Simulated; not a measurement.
This script for vertical spin-state energies of FH₂O₂SV, SMILES [OH][V]([OH])([F])=[S] with the DFT code, driven from Python holds a mistake.

`spin_fh2o2sv.py`
```python
"""Gap between spin states of FH2O2SV at one geometry."""

from dataclasses import dataclass
import warnings

import dft as az
from ase import Atoms


@dataclass(frozen=True)
class RunConfig:
    basis_set: str = "def2-SVPD"
    functional: str = "B3LYP"
    vdw: str = "d3bj"
    net_charge: int = -1


settings = RunConfig()

warnings.simplefilter("ignore", az.DeckWarning)

atoms = Atoms(["O", "V", "O", "F", "S", "H", "H"], positions=[
    (-0.8622, 0.9992, 0.954),
    (-0.0497, -0.3444, -0.1547),
    (1.8657, -0.0433, -0.1849),
    (-0.3495, -2.0653, 0.5859),
    (-0.7459, -0.2568, -2.0326),
    (-1.8232, 0.712, 1.1055),
    (2.026, 0.9307, -0.319),
])
mol = az.Crystal.molecule_from_ase(atoms)

base = (
    mol.calculation()
    .basis(gaussian=settings.basis_set)  # the orbital basis, by name
    .functional(settings.functional, dispersion=settings.vdw)
    .charge(settings.net_charge)  # electrons removed from the neutral system
)
found = {}
for unpaired in [0, 2]:
    report = base.spin("collinear", total=unpaired).run().report
    s = unpaired / 2
    found[unpaired] = report["free_energy_ev"]
    print(f"2S+1 = {unpaired + 1}: E = {found[unpaired]:.5f} eV, <S^2> = {abs(report['mean_field']['state']['spin_squared']):.3f} (pure state {s * (s + 1):.2f})")
lowest = min(found, key=found.get)
for unpaired, e in found.items():
    print(f"multiplicity {unpaired + 1}: {(e - found[lowest]):.3f} eV above the lowest")
```

```console
$ python spin_fh2o2sv.py
Traceback (most recent call last):
  File "spin_fh2o2sv.py", line 41, in <module>
    report = base.spin("collinear", total=unpaired).run().report
             ~~~~~~~~~~~~~~~~~~~~~~~~~~~~~~~~~~~~~~~~~~^^
  ...
dft.GaussianBasisError: a molecule whose nuclei and cores have a total charge of 66 cannot have a net charge of -1 together with 0 unpaired electrons
$ echo $?
1
```
(Library frames cut from the traceback.)

Find the fault and give the corrected script.

The fault: the net charge is wrong for this system. The change:

```diff
--- before
+++ after
@@ -14,3 +14,2 @@
     vdw: str = "d3bj"
-    net_charge: int = -1
 
@@ -36,3 +35,2 @@
     .functional(settings.functional, dispersion=settings.vdw)
-    .charge(settings.net_charge)  # electrons removed from the neutral system
 )
```

The mended script runs so:

```console
$ python spin_fh2o2sv.py
2S+1 = 1: E = -43359.89356 eV, <S^2> = 0.000 (pure state 0.00)
2S+1 = 3: E = -43358.53065 eV, <S^2> = 2.010 (pure state 2.00)
multiplicity 1: 0.000 eV above the lowest
multiplicity 3: 1.363 eV above the lowest
```

Reading the output:
- Total energies depend on the basis set; only differences at equal settings carry meaning.
- The geometry is a force-field or estimated start, not a minimum of this method, and the basis set is short of its limit. All parts are taken at fixed geometry, without zero-point energy.
- b3lyp holds the VWN-RPA fit, as in Gaussian; the form of ORCA and Turbomole is b3lyp5.
- The whole script took 2.3 min on 1 thread of Intel(R) Xeon(R) Platinum 8488C (Sapphire Rapids), on a shared host, peak memory 0.87 GiB.
